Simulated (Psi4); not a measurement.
# GeTe (SMILES [Ge][Te]) at SVWN5/def2-TZVP (core potential)

Aim: the vertical singlet–triplet gap of GeTe at SVWN5/def2-TZVP (core potential), from 2 runs. 

Program for the calculation: Psi4 1.11.

7 further runs of the same task are left out: 6 that didn't finish, 1 set aside as unsound or not needed.

## Step 1: The molecule

GeTe has 2 atoms, charge 0, and is taken as a singlet. As SMILES, `[Ge][Te]`. Geometry: the measured bond length.

Bond lengths: Ge1–Te2 2.340 Å.

## Step 2: A single-point energy at SVWN5/def2-TZVP (core potential)

gete.py

```python
import psi4

psi4.set_memory('1600 MB')
psi4.set_num_threads(1)
psi4.core.set_output_file('run.log', False)

mol = psi4.geometry("""
0 1
Ge     0.000000     0.000000     0.000000
Te     0.000000     0.000000     2.340165
units angstrom
symmetry c1
""")

psi4.set_options({
    'basis': 'def2-TZVP',
    'reference': 'rks',
    'puream': True,
    'e_convergence': 1e-09,
    'd_convergence': 1e-08,
    'scf_type': 'pk',
    'dft_radial_points': 99,
    'dft_spherical_points': 590,
})

result, w = psi4.energy('scf', dft_functional={"name": "SVWN5", "x_functionals": {"LDA_X": {}}, "c_functionals": {"LDA_C_VWN": {}}}, return_wfn=True)
psi4.oeprop(w, 'WIBERG_LOWDIN_INDICES', 'DIPOLE', 'MAYER_INDICES', title='SCF')
print(f'total energy {result:.8f} hartree = {result * 27.211386:.5f} eV')
```

Run with:

```sh
$ python gete.py
```

run.log:

```text
=> Loading Basis Set <=

    Name: DEF2-TZVP
    Role: ORBITAL
    Keyword: BASIS

    !!!  WARNING: ECP capability is in beta. Please check occupations closely.  !!!

         ---------------------------------------------------------
                                   SCF
                              RKS Reference
                        1 Threads,   1525 MiB Core
         ---------------------------------------------------------

  ==> Geometry <==

    Molecular point group: c1
    Full point group: C_inf_v

    Geometry (in Angstrom), charge = 0, multiplicity = 1:

       Center              X                  Y                   Z               Mass
    ------------   -----------------  -----------------  -----------------  -----------------
         GE           0.000000000000     0.000000000000    -1.491467756533    73.921177761000
         TE           0.000000000000     0.000000000000     0.848697243467   129.906222748000

  Running in c1 symmetry.

  Rotational constants: A = ************  B =      0.06534  C =      0.06534 [cm^-1]
  Rotational constants: A = ************  B =   1958.79043  C =   1958.79043 [MHz]
  Nuclear repulsion =  173.666428561473225

  Charge       = 0
  Multiplicity = 1
  Electrons    = 56
  Nalpha       = 28
  Nbeta        = 28

  ==> Algorithm <==

  SCF Algorithm Type is PK.
  DIIS enabled.
  MOM disabled.
  Fractional occupation disabled.
  Guess Type is SAD.
  Energy threshold   = 1.00e-09
  Density threshold  = 1.00e-08
  Integral threshold = 1.00e-12

  ==> Primary Basis <==

  Basis Set: DEF2-TZVP
    Blend: DEF2-TZVP
    Number of shells: 32
    Number of basis functions: 98
    Number of Cartesian functions: 114
    Spherical Harmonics?: true
    Max angular momentum: 3

  Core potential: DEF2-TZVP
    Number of shells: 4
    Number of ECP primitives: 18
    Number of ECP core electrons: 28
    Max angular momentum: 3

  ==> DFT Potential <==

   => LibXC <=

    Version 7.1.2

   => Composite Functional: SVWN5 <=

    Slater exchange
    Vosko, Wilk & Nusair (VWN5)

    Deriv               =              1
    GGA                 =          FALSE
    Meta                =          FALSE

    Exchange Hybrid     =          FALSE
    MP2 Hybrid          =          FALSE

   => Exchange Functionals <=

    1.0000         XC_LDA_X

   => Correlation Functionals <=

    1.0000     XC_LDA_C_VWN

   => LibXC Density Thresholds  <==

    XC_LDA_C_VWN:  1.00E-15
    XC_LDA_X:  1.00E-15

   => Molecular Quadrature <=

    Radial Scheme          =       TREUTLER
    Pruning Scheme         =           NONE
    Nuclear Scheme         =       TREUTLER

    Blocking Scheme        =         OCTREE
    BS radius alpha        =              1
    Pruning alpha          =              1
    Radial Points          =             99
    Spherical Points       =            590
    Total Points           =         105570
    Total Blocks           =            922
    Max Points             =            255
    Max Functions          =             93
    Weights Tolerance      =       1.00E-15

  ==> Integral Setup <==

  Using in-core PK algorithm.
   Calculation information:
      Number of atoms:                   2
      Number of AO shells:              32
      Number of primitives:             68
      Number of atomic orbitals:       114
      Number of basis functions:        98

      Integral cutoff                 1.00e-12
      Number of threads:                 1

  Performing in-core PK
  Using 23537052 doubles for integral storage.
  We computed 126350 shell quartets total.
  Whereas there are 139656 unique shell quartets.

  ==> DiskJK: Disk-Based J/K Matrices <==

    J tasked:                  Yes
    K tasked:                   No
    wK tasked:                  No
    Memory [MiB]:             1085
    Schwarz Cutoff:          1E-12

  Cached 100.0% of DFT collocation blocks in 0.057 [GiB].

  Minimum eigenvalue in the overlap matrix is 2.6364544720E-03.
  Reciprocal condition number of the overlap matrix is 6.4378780697E-04.
    Using symmetric orthogonalization.

  ==> Pre-Iterations <==

  SCF Guess: Superposition of Atomic Densities via on-the-fly atomic UHF (no occupation information).

   -------------------------
    Irrep   Nso     Nmo
   -------------------------
     A         98      98
   -------------------------
    Total      98      98
   -------------------------

  ==> Iterations <==

                        Total Energy        Delta E     RMS |[F,P]|

   @RKS iter SAD: -2336.78149039306027   -2.33678e+03   0.00000e+00
   @RKS iter   1: -2339.69362712864677   -2.91214e+00   3.13471e-02 DIIS/ADIIS
   @RKS iter   2: -2335.19584348470926    4.49778e+00   6.02140e-02 DIIS/ADIIS
   @RKS iter   3: -2341.40932295288803   -6.21348e+00   8.02035e-03 DIIS/ADIIS
   @RKS iter   4: -2340.00959614364638    1.39973e+00   1.24751e-02 DIIS/ADIIS
   @RKS iter   5: -2341.49791585233606   -1.48832e+00   2.66783e-03 DIIS/ADIIS
   @RKS iter   6: -2341.53117129570319   -3.32554e-02   1.35249e-03 DIIS/ADIIS
   @RKS iter   7: -2341.54218286672358   -1.10116e-02   7.81357e-04 DIIS/ADIIS
   @RKS iter   8: -2341.54757270617483   -5.38984e-03   1.31321e-04 DIIS/ADIIS
   @RKS iter   9: -2341.54772372116349   -1.51015e-04   4.64673e-05 DIIS
   @RKS iter  10: -2341.54774096556048   -1.72444e-05   6.00253e-06 DIIS
   @RKS iter  11: -2341.54774113791564   -1.72355e-07   1.44503e-06 DIIS
   @RKS iter  12: -2341.54774115335886   -1.54432e-08   1.83787e-07 DIIS
   @RKS iter  13: -2341.54774115348300   -1.24146e-10   3.52820e-08 DIIS
   @RKS iter  14: -2341.54774115348391   -9.09495e-13   1.68525e-08 DIIS
   @RKS iter  15: -2341.54774115348846   -4.54747e-12   1.06051e-09 DIIS
  Energy and wave function converged.

  ==> Post-Iterations <==

   Electrons on quadrature grid:
      Ntotal   =   56.0000009068 ; deviation = 9.068e-07

    Orbital Energies [Eh]
    ---------------------

    Doubly Occupied:

       1A   -396.359689     2A    -49.121112     3A    -43.793324
       4A    -43.793324     5A    -43.790741     6A     -6.020607
       7A     -5.967930     8A     -4.203620     9A     -4.203620
      10A     -4.197050    11A     -4.195794    12A     -4.195794
      13A     -4.194870    14A     -1.489281    15A     -1.487721
      16A     -1.487721    17A     -1.487521    18A     -1.487521
      19A     -1.127319    20A     -1.127318    21A     -1.122632
      22A     -1.122632    23A     -1.122579    24A     -0.586899
      25A     -0.420595    26A     -0.237556    27A     -0.233451
      28A     -0.233451

    Virtual:

      29A     -0.126586    30A     -0.126586    31A     -0.014187
      32A      0.098016    33A      0.114957    34A      0.114957
      35A      0.125572    36A      0.125572    37A      0.131703
      38A      0.161331    39A      0.161331    40A      0.194927
      41A      0.230458    42A      0.230458    43A      0.281174
      44A      0.281174    45A      0.343754    46A      0.376615
      47A      0.376615    48A      0.396470    49A      0.594987
      50A      0.677305    51A      0.677305    52A      0.702153
      53A      0.721933    54A      0.721933    55A      0.755852
      56A      0.755852    57A      0.830261    58A      0.830262
      59A      0.917105    60A      0.917105    61A      0.955331
      62A      0.955331    63A      0.974998    64A      0.974998
      65A      1.031384    66A      1.059410    67A      1.059410
      68A      1.096894    69A      1.262045    70A      1.273066
      71A      1.273066    72A      1.294902    73A      1.294902
      74A      1.373465    75A      1.373465    76A      1.587147
      77A      2.487608    78A      2.487609    79A      2.543111
      80A      2.543111    81A      2.550247    82A      2.751097
      83A      2.751097    84A      2.776063    85A      2.776065
      86A      2.890097    87A      2.890097    88A      2.957169
      89A      3.572054    90A      3.572054    91A      3.707749
      92A      4.074565    93A      4.910092    94A     38.391937
      95A     38.391937    96A     38.551544    97A     40.444852
      98A    104.477950

    Final Occupation by Irrep:
              A
    DOCC [    28 ]
    NA   [    28 ]
    NB   [    28 ]

  @RKS Final Energy: -2341.54774115348846

   => Energetics <=

    Nuclear Repulsion Energy =            173.6664285614732250
    One-Electron Energy =               -3707.6455216682734317
    Two-Electron Energy =                1288.6139767597069294
    DFT Exchange-Correlation Energy =     -96.1826248063954665
    Empirical Dispersion Energy =           0.0000000000000000
    VV10 Nonlocal Energy =                  0.0000000000000000
    Total Energy =                      -2341.5477411534884595

Computation Completed

Properties will be evaluated at   0.000000,   0.000000,   0.000000 [a0]

Properties computed using the SCF density matrix

 Multipole Moments:

 ------------------------------------------------------------------------------------
     Multipole            Electronic (a.u.)      Nuclear  (a.u.)        Total (a.u.)
 ------------------------------------------------------------------------------------

 L = 1.  Multiply by 2.5417464519 to convert [e a0] to [Debye]
 Dipole X            :         -0.0000000            0.0000000           -0.0000000
 Dipole Y            :          0.0000001            0.0000000            0.0000001
 Dipole Z            :         51.3044124          -51.6995702           -0.3951578
 Magnitude           :                                                    0.3951578

 ------------------------------------------------------------------------------------

	total time  =          7 seconds =       0.12 minutes

Properties will be evaluated at   0.000000,   0.000000,   0.000000 [a0]

Properties computed using the SCF density matrix

 Multipole Moments:

 ------------------------------------------------------------------------------------
     Multipole            Electronic (a.u.)      Nuclear  (a.u.)        Total (a.u.)
 ------------------------------------------------------------------------------------

 L = 1.  Multiply by 2.5417464519 to convert [e a0] to [Debye]
 Dipole X            :         -0.0000000            0.0000000           -0.0000000
 Dipole Y            :          0.0000001            0.0000000            0.0000001
 Dipole Z            :         51.3044124          -51.6995702           -0.3951578
 Magnitude           :                                                    0.3951578

 ------------------------------------------------------------------------------------

  Mayer Bond Indices:

  Irrep: 1 Size: 2 x 2

                 1                   2

    1     0.00000000000000     2.51575120741101
    2     2.51575120741101     0.00000000000000

  Atomic Valences:

 #  #
 Irrep: 1
      1:    2.515751207411006
      2:    2.515751207411006

  Wiberg Bond Indices using Orthogonal Lowdin Orbitals:

  Irrep: 1 Size: 2 x 2

                 1                   2

    1     0.00000000000000     3.12521153723750
    2     3.12521153723750     0.00000000000000

  Atomic Valences:

 #  #
 Irrep: 1
      1:    3.125211537237504
      2:    3.125211537237504
```

Standard output:

```text
total energy -2341.54774115 hartree = -63716.75942 eV
```

Wall time 8.4 s (1 thread of AMD EPYC 7R43 (Zen 3), shared host); peak memory 0.47 GiB.

(Part 1 of 2 ends here.)
